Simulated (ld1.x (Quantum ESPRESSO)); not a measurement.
**Pseudopotential generation for Mo: PAW, LDA (PZ)**

Task: generate the file, and judge it by its errors in other configurations, its logarithmic derivatives, its ghosts and its cutoff.

Program: ld1.x (Quantum ESPRESSO) 7.5. Reference atom: LDA (PZ), non-relativistic, spherical and spin-unpolarised. All values are calculated.

## (1) Settings

The settings as typed:

```
element                 : molybdenum (Mo, Z = 42)
type                    : PAW
frozen core             : [Ar] 3d10
valence charge          : 14
reference configuration : 4s2 4p6 4d5 5s0.5 5p0.5
partial waves           : 4s (bound): rcut 1.95, rcutus 2.05 bohr; 5s (bound): rcut 1.95, rcutus 2.05 bohr; 4p (bound): rcut 1.65, rcutus 1.85 bohr; 5p (bound): rcut 1.65, rcutus 1.85 bohr; 4d (bound): rcut 1.95, rcutus 2.30 bohr; 4d channel at 0.05 Ry: rcut 1.95, rcutus 2.30 bohr
local potential         : all-electron potential smoothed inside 1.90 bohr (lloc = -1)
core correction         : Bessel-smoothed model core inside 1.55 bohr
augmentation charge     : BESSEL, radius 1.25 bohr
```

## (2) The generation run

Mo.in

```
 &input
   title='Mo', zed=42., rel=0, dft='PZ', iswitch=3,
   config='[Kr] 4d5 5s0.5 5p0.5',
   nld=3, rlderiv=2.50, eminld=-7.0, emaxld=5.0, deld=0.02
 /
 &inputp
   pseudotype=3, lpaw=.true., tm=.true., lloc=-1, rcloc=1.90,
   nlcc=.true., new_core_ps=.true., rcore=1.55,
   which_augfun='BESSEL', rmatch_augfun=1.25,
   file_pseudopw='Mo.UPF', file_wfcaegen='ae.wfc', file_wfcncgen='nc.wfc', file_beta='beta', file_chi='chi', file_wfcusgen='us.wfc'
 /
6
4S  1  0   2.00   0.00  1.95  2.05  0.0
5S  2  0   0.50   0.00  1.95  2.05  0.0
4P  2  1   6.00   0.00  1.65  1.85  0.0
5P  3  1   0.50   0.00  1.65  1.85  0.0
4D  3  2   5.00   0.00  1.95  2.30  0.0
4D  3  2   0.00   0.05  1.95  2.30  0.0
 &test
   configts(1)='4s2 4p6 4d5 5s0.5 5p0.5'
 /
```

Started as:

```sh
ld1.x < Mo.in > Mo.out
```

The output, Mo.out (without the banner and most projector matrices):

```text
     Program LD1 v.7.5
     --------------------------- All-electron run ----------------------------

     Mo

     atomic number is 42.00
     dft =PZ   lsd =0 sic =0 latt =0  beta=0.20 tr2=1.0E-14
     Exchange-correlation= PZ
                           (   1   1   0   0   0   0   0)
     mesh =1229 r(mesh) = 100.71859 a.u. xmin = -7.00 dx = 0.01250
     1 Ry =  13.60569312 eV

     n l     nl                  e(Ry)          e(Ha)          e(eV)
     1 0     1S 1( 2.00)     -1418.5155      -709.2577    -19299.8862
     2 0     2S 1( 2.00)      -197.0562       -98.5281     -2681.0858
     2 1     2P 1( 6.00)      -181.6321       -90.8161     -2471.2312
     3 0     3S 1( 2.00)       -33.4118       -16.7059      -454.5905
     3 1     3P 1( 6.00)       -27.4783       -13.7392      -373.8614
     4 0     4S 1( 2.00)        -4.5185        -2.2592       -61.4767
     4 1     4P 1( 6.00)        -2.8292        -1.4146       -38.4931
     3 2     3D 1(10.00)       -16.5640        -8.2820      -225.3650
     4 2     4D 1( 5.00)        -0.3532        -0.1766        -4.8052
     5 0     5S 1( 0.50)        -0.3295        -0.1648        -4.4837
     5 1     5P 1( 0.50)        -0.1131        -0.0565        -1.5384

     final scf error:  9.5E-15 reached in  31 iterations

     Etot =   -7945.883035 Ry,   -3972.941517 Ha, -108109.246165 eV

     Ekin =    7940.374778 Ry,    3970.187389 Ha,  108034.302507 eV
     Encl =  -18927.828832 Ry,   -9463.914416 Ha, -257526.230578 eV
     Eh   =    3275.881792 Ry,    1637.940896 Ha,   44570.642368 eV
     Exc  =    -234.310772 Ry,    -117.155386 Ha,   -3187.960462 eV

     normalization and overlap integrals

     s(1S/1S) =  1.000000  <r> =   0.0363  <r2> =    0.0018  r(max) =   0.0241
     s(2S/2S) =  1.000000  <r> =   0.1589  <r2> =    0.0297  r(max) =   0.1336
     s(2P/2P) =  1.000000  <r> =   0.1361  <r2> =    0.0226  r(max) =   0.1054
     s(3S/3S) =  1.000000  <r> =   0.4417  <r2> =    0.2233  r(max) =   0.3965
     s(3P/3P) =  1.000000  <r> =   0.4364  <r2> =    0.2214  r(max) =   0.3819
     s(4S/4S) =  1.000000  <r> =   1.1349  <r2> =    1.4623  r(max) =   1.0124
     s(4P/4P) =  1.000000  <r> =   1.2484  <r2> =    1.7916  r(max) =   1.0777
     s(3D/3D) =  1.000000  <r> =   0.4148  <r2> =    0.2068  r(max) =   0.3206
     s(4D/4D) =  1.000000  <r> =   1.9485  <r2> =    4.7731  r(max) =   1.3666
     s(5S/5S) =  1.000000  <r> =   3.6359  <r2> =   15.2169  r(max) =   3.0037
     s(5P/5P) =  1.000000  <r> =   5.1707  <r2> =   31.4570  r(max) =   4.0545

     ------------------------ End of All-electron run ------------------------

     --------------------- Generating PAW atomic setup --------------------

      Generating local potential from pseudized AE potential:
      Matching radius rcloc =   1.9000

      Local pseudo, rcloc= 1.891 Estimated cut-off energy=     6.98 Ry

      Computing core charge for nlcc:

       r > 1.57 : true rho core
      Core charge pseudized with two Bessel functions
      Integrated core pseudo-charge :   0.22
      Wfc-us  4S rcutus= 2.039  Estimated cut-off energy=    13.54 Ry
      Wfc-us  5S rcutus= 2.039  Estimated cut-off energy=    27.68 Ry
      Wfc-us  4P rcutus= 1.845  Estimated cut-off energy=    24.67 Ry
      Wfc-us  5P rcutus= 1.845  Estimated cut-off energy=    44.44 Ry
      Wfc-us  4D rcutus= 2.310  Estimated cut-off energy=    21.69 Ry
      Wfc-us  4D rcutus= 2.310  Estimated cut-off energy=    24.37 Ry

     Required augmentation: BESSEL   radius:    1.250000
     Suggested rho cutoff for augmentation:  63.33 Ry

     Estimated PAW energy = -349.380699 Ryd

     The PAW screened D coefficients
     2.60994     2.76385     0.00000     0.00000     0.00000     0.00000
     2.76385     1.49379     0.00000     0.00000     0.00000     0.00000
     0.00000     0.00000    -0.44708     0.12487     0.00000     0.00000
     0.00000     0.00000     0.12487    -0.00332     0.00000     0.00000
     0.00000     0.00000     0.00000     0.00000    -0.37876    -0.21979
     0.00000     0.00000     0.00000     0.00000    -0.21979    -0.12392

     The PAW descreened D coefficients (US)
     1.17397    -0.76231     0.00000     0.00000     0.00000     0.00000
    -0.76231    -1.14988     0.00000     0.00000     0.00000     0.00000
     0.00000     0.00000     0.35537    -0.46859     0.00000     0.00000
     0.00000     0.00000    -0.46859    -0.34230     0.00000     0.00000
     0.00000     0.00000     0.00000     0.00000     2.47311     1.67319
     0.00000     0.00000     0.00000     0.00000     1.67319     1.13077

     ------------------- End of pseudopotential generation -------------------

     [... the all-electron block is printed once more ...]


     Computing logarithmic derivative in   2.50578
     Computing logarithmic derivative in   2.50578
     Computing the partial wave expansion
     R is outside the sphere for l=    0 j= 0.00
     R is outside the sphere for l=    0 j= 0.00
     R is outside the sphere for l=    1 j= 0.00
     R is outside the sphere for l=    1 j= 0.00
     R is outside the sphere for l=    2 j= 0.00
     R is outside the sphere for l=    2 j= 0.00

     ---------------------- Testing the pseudopotential ----------------------

     Mo

     atomic number is 42.00   valence charge is 14.00
     dft = SLA  PZ   NOGX NOGC   lsd =0 sic =0 latt =0  beta=0.20 tr2=1.0E-14
     mesh =1229 r(mesh) = 100.71859 xmin = -7.00 dx = 0.01250

     n l     nl             e AE (Ry)        e PS (Ry)    De AE-PS (Ry)
     1 0     4S   1( 2.00)       -4.51846       -4.51846        0.00000
     2 1     4P   1( 6.00)       -2.82919       -2.82919        0.00000
     3 2     4D   1( 5.00)       -0.35317       -0.35317        0.00000
     2 0     5S   1( 0.50)       -0.32954       -0.32954        0.00000
     3 1     5P   1( 0.50)       -0.11307       -0.11307        0.00000

     eps = 4.8E-15  iter =  4

     Etot =   -7945.883035 Ry,   -3972.941517 Ha, -108109.246165 eV
     Etotps =  -349.380700 Ry,    -174.690350 Ha,   -4753.566592 eV

     Ekin =     190.073429 Ry,      95.036715 Ha,    2586.080747 eV
     Encl =    -416.926497 Ry,    -208.463249 Ha,   -5672.573974 eV
     Ehrt =     111.783139 Ry,      55.891569 Ha,    1520.887082 eV
     Ecxc =    -234.310771 Ry,    -117.155386 Ha,   -3187.960447 eV
     (Ecc =      -0.122447 Ry,      -0.061224 Ha,      -1.665977 eV)

     ---------------------- End of pseudopotential test ----------------------
```

It took 3 s on 1 thread, shared host. (Generation and the later configuration tests together.)

Partial waves on a coarse radial grid (AE all-electron, PS pseudo):

| r (bohr) | 4d AE | 4d PS |
| --- | --- | --- |
| 0.115 | -0.1605 | 0.0011 |
| 0.230 | -0.3411 | 0.0083 |
| 0.345 | -0.3000 | 0.0270 |
| 0.460 | -0.1227 | 0.0608 |
| 0.575 | 0.0933 | 0.1111 |
| 0.690 | 0.2943 | 0.1769 |
| 0.805 | 0.4583 | 0.2550 |
| 0.920 | 0.5805 | 0.3402 |
| 1.035 | 0.6640 | 0.4264 |
| 1.150 | 0.7152 | 0.5072 |
| 1.265 | 0.7410 | 0.5766 |
| 1.380 | 0.7478 | 0.6303 |
| 1.495 | 0.7409 | 0.6657 |
| 1.610 | 0.7244 | 0.6824 |
| 1.725 | 0.7013 | 0.6818 |
| 1.840 | 0.6741 | 0.6675 |
| 1.955 | 0.6443 | 0.6433 |
| 2.070 | 0.6133 | 0.6136 |
| 2.185 | 0.5818 | 0.5820 |
| 2.300 | 0.5506 | 0.5506 |
| 2.415 | 0.5200 | 0.5200 |
| 2.530 | 0.4903 | 0.4903 |
| 2.645 | 0.4618 | 0.4618 |
| 2.760 | 0.4345 | 0.4345 |
| 2.875 | 0.4084 | 0.4084 |
| 2.990 | 0.3837 | 0.3837 |

(Part 1 of 2 ends here.)
